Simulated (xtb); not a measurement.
# singlet [CH9Si3]+ at 3 levels

Aim: a comparison of 3 runs (GFN2-xTB, GFN0-xTB, GFN1-xTB) of singlet [CH9Si3]+. 

The calculation is run with xtb 6.7.1.

9 further runs of the same task are left out: 9 set aside as unsound or not needed.

### 1 Starting point

The species is [CH9Si3]+ (13 atoms), meant as a singlet with charge +1. As SMILES of the parent species, `C[Si]([SiH3])[SiH3]`. Geometry: relaxed at GFN2-xTB. That shape belongs to the parent species and isn't relaxed for this state.

Bond lengths: C1–Si2 1.923 Å, Si2–Si3 2.309 Å, Si2–Si4 2.309 Å, C1–H5 1.087 Å, C1–H6 1.087 Å, C1–H7 1.088 Å, Si3–H8 1.467 Å, Si3–H9 1.469 Å, Si3–H10 1.472 Å, Si4–H11 1.468 Å, Si4–H12 1.467 Å, Si4–H13 1.472 Å. Some angles: C1–Si2–Si3 108.8°, C1–Si2–Si4 108.5°, Si3–Si2–Si4 125.1°, Si2–C1–H5 111.7°, Si2–C1–H6 111.8°, Si2–C1–H7 110.8°, Si2–Si3–H8 108.7°, Si2–Si3–H9 111.3°, Si2–Si3–H10 118.3°, Si2–Si4–H11 111.3°.

### 2 Energy and forces at GFN2-xTB (run 1)

Input file coord:

```
$coord angs
    -0.6361500     1.6158200    -0.6945300  C
    -0.4631700    -0.0129800     0.3136300  Si
     1.2446500     0.2390800     1.8475900  Si
    -0.6977500    -1.7990400    -1.1307900  Si
    -1.5265600     1.6097600    -1.3177500  H
    -0.6947100     2.4867200    -0.0469700  H
     0.2196000     1.7561200    -1.3521000  H
     1.2210600    -0.9011400     2.7695300  H
     1.0639900     1.4556000     2.6514900  H
     2.6272200     0.3125900     1.3474100  H
    -1.9236200    -1.6797000    -1.9303000  H
    -0.8075700    -3.0338600    -0.3470800  H
     0.3730300    -2.0489800    -2.1101400  H
$end
```

On the command line:

```console
$ xtb coord --json --grad --chrg 1 --gfn 2 > coord.out
```

The log of the run:

```text
* xtb version 6.7.1
[...]
          :  # basis functions                  43          :
[...]
          :  # electrons                        24          :
[...]
          :  Hamiltonian                  GFN2-xTB          :
[...]
          :  net charge                          1          :
          :  unpaired electrons                  0          :
[...]
   *** convergence criteria satisfied after 14 iterations ***
[...]
         ::                     SUMMARY                     ::
         :::::::::::::::::::::::::::::::::::::::::::::::::::::
         :: total energy             -11.461493338945 Eh    ::
         :: gradient norm              0.053386354394 Eh/a0 ::
         :: HOMO-LUMO gap              1.779454020137 eV    ::
         ::.................................................::
         :: SCC energy               -11.590996431849 Eh    ::
         :: -> isotropic ES            0.110252798725 Eh    ::
         :: -> anisotropic ES         -0.009920564239 Eh    ::
         :: -> anisotropic XC         -0.001309332906 Eh    ::
         :: -> dispersion             -0.007792374343 Eh    ::
         :: repulsion energy           0.129503092903 Eh    ::
         :: add. restraining           0.000000000000 Eh    ::
         :: total charge               1.000000000000 e     ::
         :::::::::::::::::::::::::::::::::::::::::::::::::::::
[...]
        12        2.0000           -0.5402923             -14.7021 (HOMO)
        13                         -0.4748986             -12.9226 (LUMO)
[...]
     #   Z          covCN         q      C6AA      α(0)
     1   6 C        3.645    -0.231    25.529     7.262
     2  14 Si       2.758     0.439   177.336    29.243
     3  14 Si       3.694     0.406    99.551    19.111
     4  14 Si       3.694     0.406    99.554    19.111
     5   1 H        0.925     0.096     1.822     2.111
     6   1 H        0.925     0.096     1.823     2.111
     7   1 H        0.925     0.084     1.935     2.176
     8   1 H        0.917    -0.063     4.428     3.291
     9   1 H        0.917    -0.041     3.874     3.078
    10   1 H        0.916    -0.044     3.948     3.108
    11   1 H        0.917    -0.041     3.873     3.078
    12   1 H        0.917    -0.063     4.426     3.290
    13   1 H        0.916    -0.044     3.952     3.109
[...]
          | TOTAL ENERGY              -11.461493338945 Eh   |
          | GRADIENT NORM               0.053386354394 Eh/α |
          | HOMO-LUMO GAP               1.779454020137 eV   |
           -------------------------------------------------
[...]
```

Standard error:

```text
normal termination of xtb
```

Run time: 0.051 s. Hardware: 1 thread of Intel Xeon Platinum 8259CL at 2.50GHz (Skylake/Cascade Lake), shared host.

### 3 Energy and gradient at GFN0-xTB (run 2)

Input file .CHRG:

```
1
```

Input file .UHF:

```
0
```

Input file mol.xyz:

```xyz
13

C     -0.636150     1.615820    -0.694530
Si    -0.463170    -0.012980     0.313630
Si     1.244650     0.239080     1.847590
Si    -0.697750    -1.799040    -1.130790
H     -1.526560     1.609760    -1.317750
H     -0.694710     2.486720    -0.046970
H      0.219600     1.756120    -1.352100
H      1.221060    -0.901140     2.769530
H      1.063990     1.455600     2.651490
H      2.627220     0.312590     1.347410
H     -1.923620    -1.679700    -1.930300
H     -0.807570    -3.033860    -0.347080
H      0.373030    -2.048980    -2.110140
```

On the command line:

```console
$ xtb mol.xyz --grad --json --gfn 0 > mol.out 2> xtb.err
```

The log of the run:

```text
* xtb version 6.7.1
[...]
          :  # basis functions                  52          :
[...]
          :  # electrons                        24          :
[...]
 Zeroth order Hamiltonian       ...        0 min,  0.001 sec ( 10.527%)
[...]
         ::                     SUMMARY                     ::
         :::::::::::::::::::::::::::::::::::::::::::::::::::::
         :: total energy             -10.894175615959 Eh    ::
         :: gradient norm              0.025034843491 Eh/a0 ::
         :: HOMO-LUMO gap              1.316201428923 eV    ::
         ::.................................................::
         :: H0 energy                -12.285398371807 Eh    ::
         :: repulsion energy           0.156372537375 Eh    ::
         :: electrostat energy         1.237939224617 Eh    ::
         :: -> Gsolv                   0.000000000000 Eh    ::
         ::    -> Gsasa                0.000000000000 Eh    ::
         ::    -> Gshift               0.000000000000 Eh    ::
         :: dispersion energy         -0.003089006144 Eh    ::
         :: short-range corr.          0.000000000000 Eh    ::
         :: add. restraining           0.000000000000 Eh    ::
         :: total charge               1.000000000000 e     ::
         :::::::::::::::::::::::::::::::::::::::::::::::::::::
[...]
        12        2.0000           -0.3701759             -10.0730 (HOMO)
        13                         -0.3218064              -8.7568 (LUMO)
[...]
     #   Z          covCN         q      C6AA      α(0)
     1   6 C        3.645    -0.731    45.163     9.764
     2  14 Si       2.758     0.356   206.232    30.783
     3  14 Si       3.694     0.381   141.539    21.993
     4  14 Si       3.694     0.381   141.540    21.993
     5   1 H        0.925     0.253     0.867     1.456
     6   1 H        0.925     0.253     0.866     1.455
     7   1 H        0.925     0.239     0.920     1.500
     8   1 H        0.917    -0.028     3.604     2.969
     9   1 H        0.917    -0.017     3.381     2.876
    10   1 H        0.916    -0.020     3.439     2.900
    11   1 H        0.917    -0.018     3.385     2.877
    12   1 H        0.917    -0.028     3.599     2.967
    13   1 H        0.916    -0.020     3.438     2.900
[...]
          | TOTAL ENERGY              -10.894175615959 Eh   |
          | GRADIENT NORM               0.025034843491 Eh/α |
          | HOMO-LUMO GAP               1.316201428923 eV   |
           -------------------------------------------------
[...]
```

Standard error:

```text
normal termination of xtb
```

Wall time 0.051 s (1 thread of Intel Xeon Platinum 8259CL at 2.50GHz (Skylake/Cascade Lake), shared host).

### 4 Energy and forces at GFN1-xTB (run 3)

.CHRG is that of step 3.

.UHF is that of step 3.

Input file mol.coord:

```
$coord
     -1.202149274181      3.053457266693     -1.312471485336  c
     -0.875264449143     -0.024528645098      0.592674804466  si
      2.352047621015      0.451795721876      3.491439090597  si
     -1.318556403458     -3.399692887247     -2.136883404466  si
     -2.884780312809      3.042005526378     -2.490186600726  h
     -1.312811636039      4.699219748629     -0.088760436074  h
      0.414983856968      3.318585841978     -2.555098693107  h
      2.307468981736     -1.702907799945      5.233653193935  h
      2.010649699341      2.750685347005      5.010589922184  h
      4.964726269139      0.590709489297      2.546235877582  h
     -3.635114967853     -3.174172971534     -3.647738338365  h
     -1.526086126464     -5.733164500457     -0.655886143335  h
      0.704924536269     -3.872011034836     -3.987586684618  h
$end
```

On the command line:

```console
$ xtb mol.coord --gfn 1 --grad > run.log
```

The log of the run:

```text
* xtb version 6.7.1
[...]
          :  # basis functions                  52          :
[...]
          :  # electrons                        24          :
[...]
          :  Hamiltonian                  GFN1-xTB          :
[...]
          :  net charge                          1          :
          :  unpaired electrons                  0          :
[...]
   *** convergence criteria satisfied after 10 iterations ***
[...]
         ::                     SUMMARY                     ::
         :::::::::::::::::::::::::::::::::::::::::::::::::::::
         :: total energy             -12.017587589214 Eh    ::
         :: gradient norm              0.044200438280 Eh/a0 ::
         :: HOMO-LUMO gap              1.486002811506 eV    ::
         ::.................................................::
         :: SCC energy               -12.146492517366 Eh    ::
         :: -> electrostatic           0.095037153859 Eh    ::
         :: repulsion energy           0.134106513232 Eh    ::
         :: dispersion energy         -0.005201585080 Eh    ::
         :: halogen bond corr.         0.000000000000 Eh    ::
         :: add. restraining           0.000000000000 Eh    ::
         :: total charge               1.000000000000 e     ::
         :::::::::::::::::::::::::::::::::::::::::::::::::::::
[...]
        12        2.0000           -0.5689293             -15.4814 (HOMO)
        13                         -0.5143197             -13.9954 (LUMO)
[...]
     #   Z sym  total        # sym  WBO       # sym  WBO       # sym  WBO
 ---------------------------------------------------------------------------
     1   6 c    3.969 --     2 si   1.094     6 h    0.914     5 h    0.914
                             7 h    0.901
     2  14 si   3.553 --     1 c    1.094     4 si   0.940     3 si   0.939
     3  14 si   3.795 --     2 si   0.939     8 h    0.889    10 h    0.884
                             9 h    0.881     4 si   0.110
     4  14 si   3.796 --     2 si   0.940    12 h    0.889    13 h    0.884
                            11 h    0.881     3 si   0.110
     5   1 h    0.987 --     1 c    0.914
     6   1 h    0.987 --     1 c    0.914
     7   1 h    0.986 --     1 c    0.901
     8   1 h    0.988 --     3 si   0.889
     9   1 h    0.988 --     3 si   0.881
    10   1 h    0.991 --     3 si   0.884
[...]
          | TOTAL ENERGY              -12.017587589214 Eh   |
          | GRADIENT NORM               0.044200438280 Eh/α |
          | HOMO-LUMO GAP               1.486002811506 eV   |
           -------------------------------------------------
[...]
```

Standard error:

```text
normal termination of xtb
```

Run time: 0.068 s. Hardware: 1 thread of Intel Xeon Platinum 8259CL at 2.50GHz (Skylake/Cascade Lake), shared host.

### 5 All runs side by side

| run | level | energy (Eh) | HOMO energy (eV) | LUMO energy (eV) | HOMO–LUMO gap (eV) | wall time |
| --- | --- | --- | --- | --- | --- | --- |
| 1 | GFN2-xTB | -11.461493 | -14.70 | -12.92 | 1.78 | 0.051 s |
| 2 | GFN0-xTB | -10.894176 | -10.07 | -8.76 | 1.32 | 0.051 s |
| 3 | GFN1-xTB | -12.017588 | -15.48 | -14.00 | 1.49 | 0.068 s |

### 6 What came out

```
                       quantity          value
            run 3: total energy   -12.01759 Eh
             run 3: HOMO energy      -15.48 eV
             run 3: LUMO energy      -14.00 eV
           run 3: HOMO–LUMO gap        1.49 eV
       run 3: dispersion energy  -13.66 kJ/mol
run 3: largest force on an atom     1.161 eV/Å
```

What this shows: The HOMO–LUMO gap runs from 1.32 eV (GFN0-xTB) to 1.78 eV (GFN2-xTB). Force-field and semi-empirical energies have zeros of their own, so their totals don't compare. All runs together took 0.17 s, the longest 0.068 s.
